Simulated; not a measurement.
# Al3Co2Ru: properties of a relaxed candidate, part 3 of 4

This session takes a relaxed cell of Al3Co2Ru and sets out to see whether it has a gap, which orbitals make up the states near it and how charge is shared, tighten the relaxation, test it by its phonons and get its elastic tensor.

DFT PBE, scalar-relativistic, plane waves, PAW.

**7. Linear response at Γ**

Input file input.yaml:

```yaml
crystal:
  lattice:
    - [2.9191240303, 0.0, 0.0]
    - [0.0, 2.9191240303, 0.0]
    - [0.0, 0.0, 8.6920448553]
  atoms:
    - { symbol: Al, position: [0.0, 0.0, 0.8254589644] }
    - { symbol: Al, position: [0.0, 0.0, 0.1745410356] }
    - { symbol: Al, position: [0.0, 0.0, 0.5] }
    - { symbol: Co, position: [0.5, 0.5, 0.3397371472] }
    - { symbol: Co, position: [0.5, 0.5, 0.6602628528] }
    - { symbol: Ru, position: [0.5, 0.5, 0.0] }
basis:
  ecutwfc: 420
kpoints:
  mp_grid: { grid: [12, 12, 6] }
hamiltonian:
  xc: pbe
scf:
  occupations: { method: fermi_dirac, width: 0.15 }
output:
  eigenvalues: true
phonons:
  method: dfpt
  eigenvectors: true
```

Started as:

```sh
$ dft run input.yaml --threads 1 --pin off --max-ram 2560MiB --backend cpu --events-out ev --progress --plain --runs-dir out
```

The log of the run:

```text
Warning: RAYON_NUM_THREADS=1 ignored (pool sized by the plan → 1); use --threads N
band count auto-derived: 37 (N_el = 59.0; filled up to band 30; 36 by the electrons, moments and atoms)
zone centre: on kpoints.mp_grid the ground state, and the responses unless they are solved on pairs of k-points, stand on 196 of the mesh's 864 k-points, reduced under 4 symmetry operations, with k and −k counted as one. Each operation leaves every solved displacement unchanged or reverses it
Engine: dft, x86_64-unknown-linux-gnu
Pseudopotentials: kind: paw
Pseudopotential: Al, paw, valence charge 3, recommended cutoff 420 eV (normal), Al.paw
Pseudopotential: Co, paw, valence charge 17, recommended cutoff 420 eV (normal), Co.paw
Pseudopotential: Ru, paw, valence charge 16, recommended cutoff 420 eV (normal), Ru.paw
Functional definition: PBE
  parameter kappa = 0.804
  parameter beta = 0.06672455060314922
  exchange = pbe_x(kappa = kappa, mu = beta*pi^2/3)
  correlation = pbe_c(beta = beta)
Crystal: 6 atoms, lattice volume = 74.067 Å³
Basis set: ecut = 420 eV, 1417 PW (Γ), exchange–correlation on 40×40×120 points (8 copies of the dense FFT grid, shifted against one another)
Bands: 37, of which v1, the nominal top of the filled ones, is band 30 counted from 1 (29 counted from 0)
Symmetry: 16 space group operations
k-points: 196 of 864 (irreducible under 4 space group operations, time reversal used)
Non-local potential: Al, projectors of the file, l = 0: 2, l = 1: 2, l = 2: 1
Non-local potential: Co, projectors of the file, l = 0: 3, l = 1: 2, l = 2: 3, l = 3: 1
Non-local potential: Ru, projectors of the file, l = 0: 3, l = 1: 2, l = 2: 2, l = 3: 1
PAW form: soft (Blöchl's): semilocal exchange-correlation on the pseudo side does not see the compensation charge
PAW one-centre angular grid: Al, 110 points (default); XC on 64 Gauss nodes
PAW one-centre angular grid: Co, 590 points (default); XC on 64 Gauss nodes
PAW one-centre angular grid: Ru, 590 points (default); XC on 64 Gauss nodes
Initial density: superposition of atomic densities (neutral atoms: chi_scale 0, normalization atom), corrected by the library's trained network
Initial wavefunctions: pseudopotential atomic-orbital guess
Functional: x = pbe(κ = 0.804, μ = 0.2195149727645171), c = pbe(β = 0.06672455060314922)
SCF iter   1: F=—  HF=-17747.222655 eV  |F-HF|=—  |Δ(HF+E_count)|=         —  Δρ=8.53e-3  dr2=4.47e-2  ethr=1.77e-3  ⟨swp⟩=7.0  Hψ=30722  notcnv=0  defer=1
preconditioner: auto → Kerker (q_TF=auto, 2.627 Å⁻¹)  [metal: Δε(μ)=0.007 eV  Ē_g=6.295 eV  σ=0.150 eV  W_gap=0.01  n_scr=26 (ndim 8)  ℏωp=25.5 eV  f_vac=0.000  D(μ)=2.95/eV (n_scr^D=26)]
SCF iter   2: F=—  HF=-17747.219702 eV  |F-HF|=—  |Δ(HF+E_count)|=   2.95e-3  Δρ=3.83e-3  dr2=1.01e-2  ethr=7.57e-5  ⟨swp⟩=1.0  Hψ=8822  notcnv=0  defer=1
SCF iter   3: F=—  HF=-17747.218873 eV  |F-HF|=—  |Δ(HF+E_count)|=   8.29e-4  Δρ=5.64e-4  dr2=1.66e-4  ethr=1.72e-5  ⟨swp⟩=1.1  Hψ=7258  notcnv=0  defer=1
SCF iter   4: F=—  HF=-17747.218866 eV  |F-HF|=—  |Δ(HF+E_count)|=   6.88e-6  Δρ=1.71e-4  dr2=4.11e-5  ethr=2.81e-7  ⟨swp⟩=2.0  Hψ=11802  notcnv=0  defer=1
SCF iter   5: F=—  HF=-17747.218867 eV  |F-HF|=—  |Δ(HF+E_count)|=   1.16e-6  Δρ=1.10e-4  dr2=1.40e-5  ethr=6.97e-8  ⟨swp⟩=2.4  Hψ=11016  notcnv=0  defer=1
SCF iter   6: F=—  HF=-17747.218866 eV  |F-HF|=—  |Δ(HF+E_count)|=   1.47e-6  Δρ=3.22e-5  dr2=1.38e-6  ethr=2.38e-8  ⟨swp⟩=1.1  Hψ=7301  notcnv=0  defer=1
SCF iter   7: F=—  HF=-17747.218864 eV  |F-HF|=—  |Δ(HF+E_count)|=   2.11e-6  Δρ=1.22e-5  dr2=6.63e-8  ethr=2.34e-9  ⟨swp⟩=2.1  Hψ=9309  notcnv=0  defer=1
SCF iter   8: F=—  HF=-17747.218864 eV  |F-HF|=—  |Δ(HF+E_count)|=   1.01e-8  Δρ=5.40e-6  dr2=2.52e-8  ethr=1.12e-10  ⟨swp⟩=2.0  Hψ=9734  notcnv=0  defer=1
SCF iter   9: F=—  HF=-17747.218864 eV  |F-HF|=—  |Δ(HF+E_count)|=   1.00e-9  Δρ=1.57e-6  dr2=2.12e-9  ethr=4.28e-11  ⟨swp⟩=1.0  Hψ=7234  notcnv=0  defer=1
SCF iter  10: F=—  HF=-17747.218864 eV  |F-HF|=—  |Δ(HF+E_count)|=  1.38e-10  Δρ=1.98e-7  dr2=6.20e-11  ethr=3.59e-12  ⟨swp⟩=1.0  Hψ=7237  notcnv=0  defer=1
SCF iter  11: F=-17747.218864 eV  HF=-17747.218864 eV  |F-HF|=0.00e0  |Δ(HF+E_count)|=  3.64e-12  Δρ=3.34e-8  dr2=1.83e-12  ethr=1.00e-12  ⟨swp⟩=5.4  Hψ=30031  notcnv=0
SCF 1 converged in 11 iterations: F = -17747.218864 eV  dr2 = 1.83e-12
DFPT response loops at Γ: preconditioner auto → Kerker (q_TF=auto, 2.627 Å⁻¹) (partly filled bands, converged f_vac=0.000); β = 1.00, the filter's whole step (`scf.mixing.beta` (0.50) is not read by the response loops under this deck's `scf.mixing.preconditioner`; to damp them name `kerker` or `kerker_dos`, under which they read `scf.mixing.beta`, and type it under 1.00, their step now; both keys bind the ground state too); Broyden in place of MSR1
SCF converged after 11 iterations
Free energy (F): -17747.218864 eV
Harris-Foulkes:  -17747.218864 eV  (|F-HF|=0.00e0)
Internal energy: -17746.981407 eV  (E = F + TS)
E sigma→0 (E₀):  -17747.100135 eV
Entropy (-TS):   -0.237457 eV (-39.576 meV/atom)
Fermi energy:    14.772430 eV
--- Per-component energies (eV) ---
  E_band       = -693.929717
  E_kinetic    = 1508.302100
  E_local      = -9272.575307  (includes V_loc(G=0)·N_el)
  E_nonlocal   = 1288.113411
  E_hartree    = 3873.418456
  E_xc         = -633.092054
  E_vxc        = -743.517212  (∫ρ·V_xc dr)
  E_paw        = -7899.558547  (= ΣΔE_a)
  E_vpaw       = -1221.089590  (= ΣTr[D̂ρ^β])
  E_aug_tail   = -0.000049  (compensation charges beyond the density's cutoff)
  E_ewald      = -6611.589418
  E_smearing   = -0.237457  (= −TS)
  E_closure    = -0.000000  (closes the sum)
  Σ components = -17747.218864   (vs F -17747.218864, Δ=0.00e0)
--- Band table (eV; the first three rows and the last of 196) ---
  k-point 0: bands = ["-79.7387", "-79.7367", "-57.0823", "-43.0465", "-43.0465", "-43.0443", "-43.0443", "-43.0413", "-43.0142", "-27.1608", "-27.0153", "-27.0153", "4.2997", "6.2803", "6.5033", "10.4232", "11.1193", "11.2481", "11.9564", "12.3033", "12.5757", "13.4378", "13.4378", "13.5153", "13.5153", "14.0947", "14.1684", "14.3942", "14.3942", "15.1870", "15.7174", "16.4742", "20.5726", "20.5726", "20.9200", "22.6859", "23.2141"]
  k-point 1: bands = ["-79.7388", "-79.7367", "-57.0823", "-43.0465", "-43.0465", "-43.0443", "-43.0443", "-43.0413", "-43.0142", "-27.1608", "-27.0153", "-27.0153", "4.3542", "5.7904", "7.0798", "10.0676", "11.2460", "11.2504", "12.0078", "12.2864", "12.5910", "13.3442", "13.3442", "13.6452", "13.6452", "14.0953", "14.1678", "14.3527", "14.3527", "15.1871", "15.6629", "16.7403", "20.5181", "20.6626", "20.6626", "22.6226", "22.6226"]
  k-point 2: bands = ["-79.7388", "-79.7367", "-57.0823", "-43.0466", "-43.0466", "-43.0443", "-43.0443", "-43.0413", "-43.0142", "-27.1608", "-27.0153", "-27.0153", "4.5077", "5.3144", "7.8195", "9.3797", "11.2548", "11.3559", "12.0966", "12.2566", "12.6174", "13.2663", "13.2663", "13.8228", "13.8228", "14.0965", "14.1665", "14.2428", "14.2428", "15.1872", "15.6037", "17.3522", "19.6796", "20.9132", "20.9132", "22.0001", "22.0001"]
  k-point 195: bands = ["-79.7346", "-79.7325", "-57.0396", "-43.0752", "-43.0752", "-43.0727", "-43.0727", "-43.0354", "-43.0090", "-27.2479", "-27.2479", "-27.1042", "9.0137", "10.0014", "10.5240", "10.5240", "10.9391", "11.5502", "11.5502", "12.1484", "12.1484", "12.3972", "12.5377", "14.4739", "14.4739", "14.6628", "14.6878", "14.8003", "14.8003", "15.0772", "16.5505", "17.1047", "17.8192", "17.8662", "17.9381", "17.9381", "18.3646"]
--- Phonons (Γ-DFPT): 8 representative perturbations + reference, on 196 of 864 k-points (Σ response iterations 33) ---
  k mesh reduced under 4 symmetry operations, with k and −k counted as one. Each operation leaves every solved displacement unchanged or reverses it
  ASR residual: 7.160e-4 → 0.000e0 eV/Å²; symmetrization residual: 4.685e-6 eV/Å²
  ASR residual per site (eV/Å²): 1.19e-4 1.19e-4 1.36e-4 4.57e-4 4.57e-4 7.16e-4
  Γ frequencies (cm⁻¹): 0.00 0.00 0.00 140.54 140.54 162.18 162.18 193.68 222.15 290.86 290.86 291.84 291.84 312.17 312.17 316.22 348.18 383.89
  non-analytic LO–TO correction: not included (Born effective charges unavailable; polar crystals: no LO–TO splitting at Γ)
```

Wall time 8 min (1 thread of Intel Xeon at 2.70GHz, shared host); peak memory 1.8 GiB.

The optical modes at Γ, the three translations left out (i: imaginary):

```tsv
cm⁻¹	modes
141	2
162	2
194	1
222	1
291	2
292	2
312	2
316	1
348	1
384	1
```

Displacements in the lowest optical mode (141 cm⁻¹), eigenvector over the root of the mass, scaled so that the longest move is 1. It is one member of a degenerate level, so its direction within the level is arbitrary.

```tsv
atom	x	y	z
Al1	0.31	0.01	0.00
Al2	0.31	0.01	0.00
Al3	-0.95	-0.05	0.00
Co4	-0.78	-0.04	0.00
Co5	-0.78	-0.04	0.00
Ru6	1.00	0.05	0.00
```

Displacements in the highest mode (384 cm⁻¹), eigenvector over the root of the mass, scaled so that the longest move is 1.

```tsv
atom	x	y	z
Al1	0.00	0.00	0.58
Al2	0.00	0.00	0.58
Al3	0.00	0.00	-1.00
Co4	0.00	0.00	0.08
Co5	0.00	0.00	0.08
Ru6	0.00	0.00	-0.14
```

(Continued in part 4 of 4.)
